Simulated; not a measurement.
# Pa2Ge (antifluorite): from the first guess to the electronic structure

Aim: bring Pa2Ge (antifluorite) to zero pressure, then compute its bands, density of states and charges. The start comes from a prototype table, not from a measured structure.

Computed with an electronic-structure code (DFT PBEsol, scalar-relativistic, plane waves, PAW, unless a step's input says otherwise).

### Step 1. Starting point

The structure is cubic, space group Fm-3m (No. 225). Conventional cell: a = 6.709 Å, b = 6.709 Å, c = 6.709 Å, α = 90.00°, β = 90.00°, γ = 90.00°. Pa (site symmetry -43m) is surrounded by 4 Ge at 2.91 Å. Around Ge (site symmetry m-3m) lie 8 Pa at 2.91 Å.

Structure file:

```
Pa Ge
1.0
     0.00000    3.35472    3.35472
     3.35472    0.00000    3.35472
     3.35472    3.35472    0.00000
Pa Ge
2 1
Direct
  0.25000 0.25000 0.25000
  0.75000 0.75000 0.75000
  0.00000 0.00000 0.00000
```

The moments start at Pa 2.00 μB.

### Step 2. The first run

The input, input.yaml:

```yaml
crystal:
  lattice:
    - [0.0, 3.3547197156, 3.3547197156]
    - [3.3547197156, 0.0, 3.3547197156]
    - [3.3547197156, 3.3547197156, 0.0]
  atoms:
    - { symbol: Pa, position: [0.25, 0.25, 0.25], spin: 2.0 }
    - { symbol: Pa, position: [0.75, 0.75, 0.75], spin: 2.0 }
    - { symbol: Ge, position: [0.0, 0.0, 0.0] }
basis:
  ecutwfc: 420
  ecutrho_ratio: 4
kpoints:
  mp_grid: { grid: [8, 8, 8] }
hamiltonian:
  xc: pbesol
scf:
  occupations: { method: gaussian, width: 0.05 }
output:
  forces: true
  stress: true
  eigenvalues: true
  populations: true
magnetization:
  spin_polarized: true
```

Output (excerpt; [...] marks lines left out):

```text
Warning: RAYON_NUM_THREADS=4 ignored (pool sized by the plan → 4); use --threads N
Pa: projections on atomic orbitals take those of the free atom [Xe 4f14 5d10] 5f2 6s2 6p6 6d1 7s2, of charge +0.00 (hamiltonian.pseudopotentials.projection_atoms); the dataset's partial waves leave at most 6.5e-5 of an orbital's norm unspanned inside its sphere
band count auto-derived: 38 (N_el = 40.0; filled up to band 20; 27 by the electrons, moments and atoms)
[...]
Pseudopotentials: kind: paw
Pseudopotential: Pa, paw, valence charge 13, recommended cutoff 420 eV (normal), Pa.paw
Pseudopotential: Ge, paw, valence charge 14, recommended cutoff 420 eV (normal), Ge.paw
Functional definition: PBEsol
[...]
Crystal: 3 atoms, lattice volume = 75.509 Å³
Basis set: ecut = 420 eV, 1459 PW (Γ), exchange–correlation on 64×64×64 points (8 copies of the dense FFT grid, shifted against one another)
Bands: 38, of which v1, the nominal top of the filled ones, is band 20 counted from 1 (19 counted from 0)
Symmetry: 48 space group operations
Space group: Fm-3m (ITA 225), of the structure as read, at distance tolerance 4.2e-5 Å
Magnetic group: BNS 225.116 (UNI 1618), of the structure as read, at distance tolerance 4.2e-5 Å
k-points: 29 of 512
[...]
Starting moments: Σ|m| = 4 μB on 2 of 3 sites
[...]
SCF iter   1: F=—  HF=-31187.316447 eV  |F-HF|=—  |Δ(HF+E_count)|=         —  Δρ=5.16e-2 (↑5.16e-2 ↓2.32e-2)  dr2=1.98e0  dr2_m=7.98e-1  M=1.885 μB ∫|m|=1.901 μB  β_m=0.30  ethr=3.10e-3  ⟨swp⟩=5.8  Hψ=8620  notcnv=0  defer=6
[...]
spin=Collinear: Kerker preconditioning applied to the charge; magnetization (m = ρ↑ − ρ↓) channel mixes plain (no charge-response kernel on spin).
[...]
SCF iter  14: F=-31186.699056 eV  HF=-31186.699056 eV  |F-HF|=2.44e-10  |Δ(HF+E_count)|=  3.06e-10  Δρ=3.28e-7 (↑3.28e-7 ↓2.55e-7)  dr2=3.17e-10  dr2_m=2.51e-12  M=0.000 μB ∫|m|=0.000 μB  ethr=4.11e-12  ⟨swp⟩=1.0  Hψ=5039  notcnv=0
[...]
WARN: the starting moments were not kept: the SCF closed with an absolute magnetisation of 1.6e-5 μB, where they sum to 4 μB in size (2 sites). That is at most 0.1 of that sum. Measured as dr2_m measures the in/out step, that magnetisation stands 2.9e-11 eV from none, at or under the [...]
SCF converged after 14 iterations
Magnetization: 0.0000 μB (20.0000 up, 20.0000 down)
Absolute magnetization: 0.0000 μB (∫|ρ↑−ρ↓|, with the PAW one-centre terms)
Spin contamination: 0.0000 ħ² per cell (⟨S²⟩ above its minimum at these occupations)
Per-site moments (μB) at R_I (Å): [(5.507868187518367e-6, 1.1984249047180193), (5.507868187648241e-6, 1.1984249047180193), (2.6797151119976154e-10, 1.1984249047180193)]
Free energy (F): -31186.699056 eV
[...]
E sigma→0 (E₀):  -31186.694626 eV
Entropy (-TS):   -0.008860 eV (-2.953 meV/atom)
Fermi energy:    15.810344 eV
[...]
--- Forces (eV/Å), atoms counted from 1 ---
  atom   1  Pa    -0.00000000    -0.00000000    -0.00000000
  atom   2  Pa     0.00000000     0.00000000     0.00000000
  atom   3  Ge    -0.00000000     0.00000000     0.00000000
[...]
--- Stress (GPa, compression-positive) ---
       -2.146024       0.000000       0.000000
        0.000000      -2.146024      -0.000000
        0.000000       0.000000      -2.146024
  P = ⅓ Tr σ = -2.1460 GPa (-21.460 kbar)
--- Band table (eV; the first three rows and the last of 58) ---
[...]
--- Löwdin populations: 3 sites ---
  site symbol       q [e]    m [muB]
     0     Pa     13.1528     0.0000
     1     Pa     13.1528     0.0000
     2     Ge     13.6257    -0.0000
  spilling = 0.001718 (of n_electrons = 40.000000)
```

Wall time 7.4 s (4 threads of an x86-64 CPU, shared host); peak memory 0.54 GiB.

This gives: volume 25.170 Å³/atom, pressure -2.15 GPa, metallic, no moment left.

### Step 3. Volume 24.810 Å³/atom

The input, input.yaml:

```yaml
crystal:
  lattice:
    - [0.0, 3.3386443422, 3.3386443422]
    - [3.3386443422, 0.0, 3.3386443422]
    - [3.3386443422, 3.3386443422, 0.0]
  atoms:
    - { symbol: Pa, position: [0.25, 0.25, 0.25], spin: 0.05 }
    - { symbol: Pa, position: [0.75, 0.75, 0.75], spin: 0.05 }
    - { symbol: Ge, position: [0.0, 0.0, 0.0] }
basis:
  ecutwfc: 420
  ecutrho_ratio: 4
kpoints:
  mp_grid: { grid: [8, 8, 8] }
hamiltonian:
  xc: pbesol
scf:
  occupations: { method: gaussian, width: 0.05 }
output:
  forces: true
  stress: true
  eigenvalues: true
  populations: true
magnetization:
  spin_polarized: true
```

Output (excerpt; [...] marks lines left out):

```text
Warning: where an SCF of this run starts from atoms to list the orders of its open shells, Pa (sites 0, 1, from 0) starts with 1.24 μB on its 5f shell, in the place of the 0.05 μB that the deck gives it: an open f shell starts with all that it can hold by Hund's first rule. To start from [...]
Warning: RAYON_NUM_THREADS=4 ignored (pool sized by the plan → 4); use --threads N
Pa: projections on atomic orbitals take those of the free atom [Xe 4f14 5d10] 5f2 6s2 6p6 6d1 7s2, of charge +0.00 (hamiltonian.pseudopotentials.projection_atoms); the dataset's partial waves leave at most 6.5e-5 of an orbital's norm unspanned inside its sphere
band count auto-derived: 38 (N_el = 40.0; filled up to band 20; 25 by the electrons, moments and atoms)
[...]
Pseudopotentials: kind: paw
Pseudopotential: Pa, paw, valence charge 13, recommended cutoff 420 eV (normal), Pa.paw
Pseudopotential: Ge, paw, valence charge 14, recommended cutoff 420 eV (normal), Ge.paw
Functional definition: PBEsol
[...]
Crystal: 3 atoms, lattice volume = 74.429 Å³
Basis set: ecut = 420 eV, 1459 PW (Γ), exchange–correlation on 64×64×64 points (8 copies of the dense FFT grid, shifted against one another)
[...]
WARN: the starting moments were not kept: the SCF closed with an absolute magnetisation of 2.3e-5 μB, where they sum to 0.1 μB in size (2 sites). That is at most 0.1 of that sum. Measured as dr2_m measures the in/out step, that magnetisation stands 5.1e-11 eV from none, at or under the [...]
SCF converged after 12 iterations
Magnetization: -0.0000 μB (20.0000 up, 20.0000 down)
Absolute magnetization: 0.0000 μB (∫|ρ↑−ρ↓|, with the PAW one-centre terms)
Spin contamination: 0.0000 ħ² per cell (⟨S²⟩ above its minimum at these occupations)
Per-site moments (μB) at R_I (Å): [(-7.327185593773663e-6, 1.1926822110003845), (-7.327185593826128e-6, 1.1926822110003845), (1.716248255821427e-7, 1.1926822110003845)]
Free energy (F): -31186.709063 eV
[...]
E sigma→0 (E₀):  -31186.704639 eV
Entropy (-TS):   -0.008848 eV (-2.949 meV/atom)
Fermi energy:    16.074347 eV
[...]
--- Forces (eV/Å), atoms counted from 1 ---
  atom   1  Pa    -0.00000000     0.00000000    -0.00000000
  atom   2  Pa    -0.00000000    -0.00000000     0.00000000
  atom   3  Ge    -0.00000000     0.00000000     0.00000000
[...]
--- Stress (GPa, compression-positive) ---
       -0.810479      -0.000000      -0.000000
        0.000000      -0.810479       0.000000
       -0.000000       0.000000      -0.810479
  P = ⅓ Tr σ = -0.8105 GPa (-8.105 kbar)
--- Band table (eV; the first three rows and the last of 58) ---
[...]
--- Löwdin populations: 3 sites ---
  site symbol       q [e]    m [muB]
     0     Pa     13.1626    -0.0000
     1     Pa     13.1626    -0.0000
     2     Ge     13.6050     0.0000
  spilling = 0.001746 (of n_electrons = 40.000000)
```

Run time: 7 s. Hardware: 4 threads of an x86-64 CPU, shared host; peak memory 0.54 GiB.

This gives: volume 24.810 Å³/atom, pressure -0.81 GPa, no gap, no moment left.

### Step 4. Stepping to 24.604 Å³/atom

input.yaml, as its differences from that of step 3:

```diff
@@ -2,5 +2,5 @@
   lattice:
-    - [0.0, 3.3386443422, 3.3386443422]
-    - [3.3386443422, 0.0, 3.3386443422]
-    - [3.3386443422, 3.3386443422, 0.0]
+    - [0.0, 3.3294090949, 3.3294090949]
+    - [3.3294090949, 0.0, 3.3294090949]
+    - [3.3294090949, 3.3294090949, 0.0]
   atoms:
```

Output (excerpt; [...] marks lines left out):

```text
Warning: where an SCF of this run starts from atoms to list the orders of its open shells, Pa (sites 0, 1, from 0) starts with 1.24 μB on its 5f shell, in the place of the 0.05 μB that the deck gives it: an open f shell starts with all that it can hold by Hund's first rule. To start from [...]
Warning: RAYON_NUM_THREADS=4 ignored (pool sized by the plan → 4); use --threads N
Pa: projections on atomic orbitals take those of the free atom [Xe 4f14 5d10] 5f2 6s2 6p6 6d1 7s2, of charge +0.00 (hamiltonian.pseudopotentials.projection_atoms); the dataset's partial waves leave at most 6.5e-5 of an orbital's norm unspanned inside its sphere
band count auto-derived: 38 (N_el = 40.0; filled up to band 20; 25 by the electrons, moments and atoms)
[...]
Pseudopotentials: kind: paw
Pseudopotential: Pa, paw, valence charge 13, recommended cutoff 420 eV (normal), Pa.paw
Pseudopotential: Ge, paw, valence charge 14, recommended cutoff 420 eV (normal), Ge.paw
Functional definition: PBEsol
[...]
Crystal: 3 atoms, lattice volume = 73.813 Å³
Basis set: ecut = 420 eV, 1459 PW (Γ), exchange–correlation on 64×64×64 points (8 copies of the dense FFT grid, shifted against one another)
[...]
WARN: the starting moments were not kept: the SCF closed with an absolute magnetisation of 3.8e-6 μB, where they sum to 0.1 μB in size (2 sites). That is at most 0.1 of that sum. Measured as dr2_m measures the in/out step, that magnetisation stands 1.3e-12 eV from none, at or under the [...]
SCF converged after 13 iterations
Magnetization: 0.0000 μB (20.0000 up, 20.0000 down)
Absolute magnetization: 0.0000 μB (∫|ρ↑−ρ↓|, with the PAW one-centre terms)
Spin contamination: 0.0000 ħ² per cell (⟨S²⟩ above its minimum at these occupations)
Per-site moments (μB) at R_I (Å): [(1.1651213719860948e-6, 1.1893830530069214), (1.1651213719465748e-6, 1.1893830530069214), (-5.3201402525423454e-8, 1.1893830530069214)]
Free energy (F): -31186.710634 eV
[...]
E sigma→0 (E₀):  -31186.706181 eV
Entropy (-TS):   -0.008905 eV (-2.968 meV/atom)
Fermi energy:    16.228128 eV
[...]
--- Forces (eV/Å), atoms counted from 1 ---
  atom   1  Pa     0.00000000     0.00000000    -0.00000000
  atom   2  Pa    -0.00000000     0.00000000     0.00000000
  atom   3  Ge    -0.00000000     0.00000000    -0.00000000
[...]
--- Stress (GPa, compression-positive) ---
       -0.004543       0.000000      -0.000000
        0.000000      -0.004543       0.000000
        0.000000      -0.000000      -0.004543
  P = ⅓ Tr σ = -0.0045 GPa (-0.045 kbar)
--- Band table (eV; the first three rows and the last of 58) ---
[...]
--- Löwdin populations: 3 sites ---
  site symbol       q [e]    m [muB]
     0     Pa     13.1682     0.0000
     1     Pa     13.1682     0.0000
     2     Ge     13.5930    -0.0000
  spilling = 0.001763 (of n_electrons = 40.000000)
```

Wall time 7.5 s (4 threads of an x86-64 CPU, shared host); peak memory 0.54 GiB.

In short: volume 24.604 Å³/atom, pressure 0.00 GPa, a metal on this mesh, no moment left.

### Step 5. Pressure against volume so far

```csv
step,level,mesh,relaxed,volume (Å³/atom),pressure (GPa)
2,PBEsol,8×8×8,nothing,25.170,-2.15
3,PBEsol,8×8×8,nothing,24.810,-0.81
4,PBEsol,8×8×8,nothing,24.604,0.00
```

The cell before and after:

| cell as typed | before | after | change |
| --- | --- | --- | --- |
| a (Å) | 4.744 | 4.708 | -0.8 % |
| b (Å) | 4.744 | 4.708 | -0.8 % |
| c (Å) | 4.744 | 4.708 | -0.8 % |
| volume (Å³/atom) | 25.170 | 24.604 | -2.2 % |
| shortest distance (Å) | 2.905 | 2.883 | -0.8 % |
| space group | Fm-3m | Fm-3m | same |

[end of part 1 of 2]
